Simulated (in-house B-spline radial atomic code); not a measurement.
# Excited states and polarisability of Mc⁶⁹⁺ by several methods

How far do the methods of linear response differ for Mc⁶⁹⁺? Each gives excitation energies, polarisability and C6.

Method: linear response of a closed shell, each method with its own adiabatic kernel; spin-free one-electron X2C, finite nucleus; B-spline basis; no spin-orbit coupling, no double excitations; only terms of natural parity, (−1)^L, with L up to 3 are computed. Code: in-house B-spline radial atomic code version 1.

### 1 The atom as given

| Item | Value |
| --- | --- |
| element | moscovium (Z = 115) |
| charge | +69 |
| configuration | [Kr] 4d10 (from the isoelectronic series) |
| runs | TDHF; PBE; BP86; PBEsol; exchange-only LDA |

The outer shells:

Mc⁶⁹⁺
```
[Kr] core
4d [↑↓][↑↓][↑↓][↑↓][↑↓]
```

Rows of excitations, here in order of energy, give L, multiplicity, 0 for full response or 1 for Tamm-Dancoff, hole, particle, weight of that channel, energy (hartree) and multipole strength; threshold is minus the highest occupied level of the method. polarisability lists the dipole (1), quadrupole (2) and octupole (3) values; f_sum adds the dipole strengths of the shells that respond, at most the outer three principal shells; real and imaginary give α at real and imaginary frequencies.

### 2 TDHF

Settings of the run:

```ini
Z = 115
electrons = 46.0
configuration = [Kr] 4d10
hamiltonian = x2c
method = hf
box_radius = 2.03
rms_radius = 6.103572572549927
intervals = 61
```

Command:

```console
python run_td.py task.json out
```

The settings of every run stand in task.json; they run in order.

Results of the run (chosen fields of its result record, rounded):

```text
{
  "status": "converged",
  "c6 [hartree bohr^6]": 0.00130471,
  "f_sum": 42.2222,
  "imaginary [hartree, bohr^3]": {
    "u": [0.0, 17.6, 41.0, 70.3, 117.0, 176.0, 264.0, 410.0, 586.0, 878.0, 1460.0, 2930.0],
    "alpha": [0.00758605, 0.00514634, 0.00267055, 0.00160135, 0.00093044, 0.000565572, 0.000324679, 0.000165826, 9.16374e-05, 4.49825e-05, 1.76424e-05, 4.67617e-06]
  },
  "real [hartree, bohr^3]": {"omega": [2.15, 5.37, 8.59, 11.8, 15.0, 17.2, 19.3], "alpha": [0.00764695, 0.00798693, 0.00872915, 0.0101757, 0.0132717, 0.018231, 0.0324484]},
  "excitations": [
    [1, 3, 0, "4d", "4f", 1.0, 18.063, 0.0],
    [1, 3, 1, "4d", "4f", 1.0, 18.0683, 0.0],
    [3, 3, 0, "4d", "4f", 1.0, 18.7136, 0.0],
    [3, 3, 1, "4d", "4f", 1.0, 18.7213, 0.0],
    [3, 1, 0, "4d", "4f", 1.0, 19.2378, 0.0032259],
    [3, 1, 1, "4d", "4f", 1.0, 19.2412, 0.0032927],
    [1, 1, 0, "4d", "4f", 0.999, 21.4857, 2.7383],
    [1, 1, 1, "4d", "4f", 1.0, 21.7886, 3.3145],
    [2, 3, 0, "4p", "4f", 0.999, 45.7861, 0.0],
    [2, 3, 1, "4p", "4f", 1.0, 45.7881, 0.0],
    [2, 1, 0, "4p", "4f", 0.999, 46.8999, 0.16082],
    [2, 1, 1, "4p", "4f", 0.999, 46.9204, 0.16813],
    [2, 3, 0, "4d", "5s", 1.0, 50.08, 0.0],
    [2, 3, 1, "4d", "5s", 1.0, 50.0814, 0.0],
    [2, 1, 0, "4d", "5s", 0.999, 50.2428, 0.11275],
    [2, 1, 1, "4d", "5s", 0.999, 50.2437, 0.11358],
    [1, 3, 0, "4d", "5p", 0.996, 66.1342, 0.0],
    [1, 3, 1, "4d", "5p", 0.996, 66.1361, 0.0],
    [3, 3, 0, "4d", "5p", 1.0, 66.3143, 0.0],
    [3, 3, 1, "4d", "5p", 1.0, 66.3158, 0.0],
    [3, 1, 0, "4d", "5p", 1.0, 66.4274, 0.017636],
    [3, 1, 1, "4d", "5p", 1.0, 66.4281, 0.017632],
    [1, 1, 0, "4d", "5p", 0.998, 66.53, 1.1961],
    [1, 1, 1, "4d", "5p", 0.998, 66.5356, 1.186],
    [1, 3, 0, "4p", "5s", 0.996, 77.6355, 0.0],
    [1, 3, 1, "4p", "5s", 0.996, 77.6366, 0.0],
    [1, 1, 0, "4p", "5s", 0.998, 77.8395, 1.0538],
    [1, 1, 1, "4p", "5s", 0.998, 77.8417, 1.0736],
    [0, 3, 0, "4d", "5d", 0.996, 78.1893, 0.0],
    [0, 3, 1, "4d", "5d", 0.996, 78.1922, 0.0],
    "... 66 more rows left out ..."
  ],
  "polarisability [au]": {"1": 0.007586048, "2": 0.0003001964, "3": 2.999541e-05},
  "threshold [hartree]": 195.7524,
  "highest [hartree]": ["4d", -195.7524],
  "lowest_empty [hartree]": -173.1003,
  "responding_from_n": 2,
  "orbital_gaps [hartree]": {"4d-5s": 52.96849, "4d-5p": 69.08106, "4d-5d": 81.3147, "4d-4f": 22.65209}
}
```

Run time: 3.3 s. Hardware: 1 thread of Arm Neoverse N1, shared host; peak memory 0.17 GiB.

The first dipole-allowed state is 4d→4f ¹P, 584.66 eV (f = 2.74). Without spin-orbit coupling the levels of so heavy an atom are a model. α = 0.007586 bohr³.

The states in eV; those that feel the box are left out:

```csv
state,weight,full (eV),Tamm-Dancoff (eV),f
4d→4f ³P,1.00,491.52,491.66,-
4d→4f ³F,1.00,509.22,509.43,-
4d→4f ¹F,1.00,523.49,523.58,-
4d→4f ¹P,1.00,584.66,592.90,2.74
4p→4f ³D,1.00,1245.9,1246.0,-
4p→4f ¹D,1.00,1276.2,1276.8,-
4d→5s ³D,1.00,1362.7,1362.8,-
4d→5s ¹D,1.00,1367.2,1367.2,-
4d→5p ³P,1.00,1799.6,1799.7,-
4d→5p ³F,1.00,1804.5,1804.5,-
4d→5p ¹F,1.00,1807.6,1807.6,-
4d→5p ¹P,1.00,1810.4,1810.5,1.20
4p→5s ³P,1.00,2112.6,2112.6,-
4p→5s ¹P,1.00,2118.1,2118.2,1.05
```

### 3 PBE

The settings differ from step 2 so:

```diff
@@ -4,3 +4,3 @@
 hamiltonian = x2c
-method = hf
+method = pbe,pbe
 box_radius = 2.03
```

From the record:

```text
{
  "status": "converged",
  "c6 [hartree bohr^6]": 0.001305868,
  "f_sum": 42.222,
  "excitations": [
    [1, 3, 0, "4d", "4f", 1.0, 18.1592, 0.0],
    [1, 3, 1, "4d", "4f", 1.0, 18.1639, 0.0],
    [3, 3, 0, "4d", "4f", 1.0, 18.3492, 0.0],
    [3, 3, 1, "4d", "4f", 1.0, 18.3516, 0.0],
    [3, 1, 0, "4d", "4f", 1.0, 18.8579, 0.0030597],
    [3, 1, 1, "4d", "4f", 1.0, 18.8639, 0.0031676],
    [1, 1, 0, "4d", "4f", 0.999, 21.5667, 2.7478],
    [1, 1, 1, "4d", "4f", 1.0, 21.8667, 3.3214],
    [2, 3, 0, "4p", "4f", 1.0, 44.5443, 0.0],
    [2, 3, 1, "4p", "4f", 1.0, 44.546, 0.0],
    [2, 1, 0, "4p", "4f", 0.999, 45.6082, 0.15017],
    [2, 1, 1, "4p", "4f", 0.999, 45.6272, 0.15698],
    "... 84 more rows left out ..."
  ],
  "polarisability [au]": {"1": 0.007571457, "2": 0.0003022065, "3": 3.007716e-05},
  "threshold [hartree]": 193.8337,
  "highest [hartree]": ["4d", -193.8337],
  "lowest_empty [hartree]": -175.2816,
  "orbital_gaps [hartree]": {"4d-5s": 49.4643, "4d-5p": 65.67748, "4d-5d": 77.89183, "4d-4f": 18.5521}
}
```

Run time: 2.8 s. Hardware: 1 thread of Arm Neoverse N1, shared host; peak memory 0.17 GiB.

The first dipole-allowed state is 4d→4f ¹P, 586.86 eV (f = 2.75). Without spin-orbit coupling the levels of so heavy an atom are a model. α = 0.007571 bohr³.

### 4 BP86

The settings differ from step 3 so:

```diff
@@ -4,3 +4,3 @@
 hamiltonian = x2c
-method = pbe,pbe
+method = b88,p86
 box_radius = 2.03
```

From the record:

```text
{
  "status": "converged",
  "c6 [hartree bohr^6]": 0.001305415,
  "f_sum": 42.2218,
  "excitations": [
    [1, 3, 0, "4d", "4f", 1.0, 18.1687, 0.0],
    [1, 3, 1, "4d", "4f", 1.0, 18.1732, 0.0],
    [3, 3, 0, "4d", "4f", 1.0, 18.3517, 0.0],
    [3, 3, 1, "4d", "4f", 1.0, 18.3542, 0.0],
    [3, 1, 0, "4d", "4f", 1.0, 18.8562, 0.00306],
    [3, 1, 1, "4d", "4f", 1.0, 18.8621, 0.0031658],
    [1, 1, 0, "4d", "4f", 0.999, 21.5687, 2.7479],
    [1, 1, 1, "4d", "4f", 1.0, 21.8687, 3.3211],
    "... 88 more rows left out ..."
  ],
  "polarisability [au]": {"1": 0.007569842, "2": 0.0003020433, "3": 3.005598e-05},
  "threshold [hartree]": 193.8486,
  "highest [hartree]": ["4d", -193.8486],
  "lowest_empty [hartree]": -175.2941,
  "orbital_gaps [hartree]": {"4d-5s": 49.54233, "4d-5p": 65.78275, "4d-5d": 78.00177, "4d-4f": 18.55453}
}
```

Run time: 2.8 s. Hardware: 1 thread of Arm Neoverse N1, shared host; peak memory 0.17 GiB.

The first dipole-allowed state is 4d→4f ¹P, 586.91 eV (f = 2.75). Without spin-orbit coupling the levels of so heavy an atom are a model. α = 0.007570 bohr³.

### 5 PBEsol

The settings differ from step 4 so:

```diff
@@ -4,3 +4,3 @@
 hamiltonian = x2c
-method = b88,p86
+method = pbesol
 box_radius = 2.03
```

From the record:

```text
{
  "status": "converged",
  "c6 [hartree bohr^6]": 0.001305503,
  "f_sum": 42.2227,
  "excitations": [
    [1, 3, 0, "4d", "4f", 1.0, 18.1492, 0.0],
    [1, 3, 1, "4d", "4f", 1.0, 18.1536, 0.0],
    [3, 3, 0, "4d", "4f", 1.0, 18.3437, 0.0],
    [3, 3, 1, "4d", "4f", 1.0, 18.3457, 0.0],
    [3, 1, 0, "4d", "4f", 1.0, 18.8495, 0.0030523],
    [3, 1, 1, "4d", "4f", 1.0, 18.8561, 0.003163],
    [1, 1, 0, "4d", "4f", 0.999, 21.5529, 2.7446],
    [1, 1, 1, "4d", "4f", 1.0, 21.8546, 3.319],
    "... 88 more rows left out ..."
  ],
  "polarisability [au]": {"1": 0.007572162, "2": 0.0003021822, "3": 3.006055e-05},
  "threshold [hartree]": 193.8106,
  "highest [hartree]": ["4d", -193.8106],
  "lowest_empty [hartree]": -175.2806,
  "orbital_gaps [hartree]": {"4d-5s": 49.5008, "4d-5p": 65.72181, "4d-5d": 77.92944, "4d-4f": 18.53002}
}
```

It took 2.9 s on 1 thread of Arm Neoverse N1, shared host; peak memory 0.17 GiB.

Lowest ¹P state: 4d→4f ¹P at 586.48 eV, oscillator strength 2.74. Without spin-orbit coupling the levels of so heavy an atom are a model. α = 0.007572 bohr³.

### 6 exchange-only LDA

The settings differ from step 5 so:

```diff
@@ -4,3 +4,3 @@
 hamiltonian = x2c
-method = pbesol
+method = lda,
 box_radius = 2.03
```

From the record:

```text
{
  "status": "converged",
  "c6 [hartree bohr^6]": 0.001305704,
  "f_sum": 42.2237,
  "excitations": [
    [1, 3, 0, "4d", "4f", 1.0, 18.1172, 0.0],
    [1, 3, 1, "4d", "4f", 1.0, 18.1214, 0.0],
    [3, 3, 0, "4d", "4f", 1.0, 18.3239, 0.0],
    [3, 3, 1, "4d", "4f", 1.0, 18.3255, 0.0],
    [3, 1, 0, "4d", "4f", 1.0, 18.8269, 0.003042],
    [3, 1, 1, "4d", "4f", 1.0, 18.8341, 0.0031574],
    [1, 1, 0, "4d", "4f", 0.999, 21.5277, 2.7394],
    [1, 1, 1, "4d", "4f", 1.0, 21.8323, 3.3156],
    [2, 3, 0, "4p", "4f", 1.0, 44.4594, 0.0],
    [2, 3, 1, "4p", "4f", 1.0, 44.4607, 0.0],
    [2, 1, 0, "4p", "4f", 0.999, 45.5227, 0.15018],
    [2, 1, 1, "4p", "4f", 0.999, 45.5428, 0.15709],
    "... 84 more rows left out ..."
  ],
  "polarisability [au]": {"1": 0.007576061, "2": 0.0003024802, "3": 3.00898e-05},
  "threshold [hartree]": 193.6715,
  "highest [hartree]": ["4d", -193.6715],
  "lowest_empty [hartree]": -175.1811,
  "orbital_gaps [hartree]": {"4d-5s": 49.44828, "4d-5p": 65.68077, "4d-5d": 77.89141, "4d-4f": 18.49049}
}
```

Wall time 2.5 s (1 thread of Arm Neoverse N1, shared host); peak memory 0.17 GiB.

The first dipole-allowed state is 4d→4f ¹P, 585.80 eV (f = 2.74). Without spin-orbit coupling the levels of so heavy an atom are a model. α = 0.007576 bohr³.

### 7 Summary of results

```tsv
run	threshold (eV)	4d→4f ¹P (eV)	4d→4f ³P, Tamm-Dancoff (eV)	α (bohr³)	C6 (hartree bohr⁶)	time
TDHF	5326.7	584.66	491.66	0.007586	0.001305	3.3 s
PBE	5274.5	586.86	494.26	0.007571	0.001306	2.8 s
BP86	5274.9	586.91	494.52	0.007570	0.001305	2.8 s
PBEsol	5273.9	586.48	493.98	0.007572	0.001306	2.9 s
exchange-only LDA	5270.1	585.80	493.11	0.007576	0.001306	2.5 s
```

What this shows: α runs from 0.00757 (BP86) to 0.00759 bohr³ (TDHF). The semilocal functionals put the threshold at 5270.1 to 5274.9 eV, under Hartree-Fock's 5326.7 eV, through self-interaction. Spin-orbit coupling, absent here, splits and mixes these terms strongly in an ion this highly charged, so they need not match single real levels.
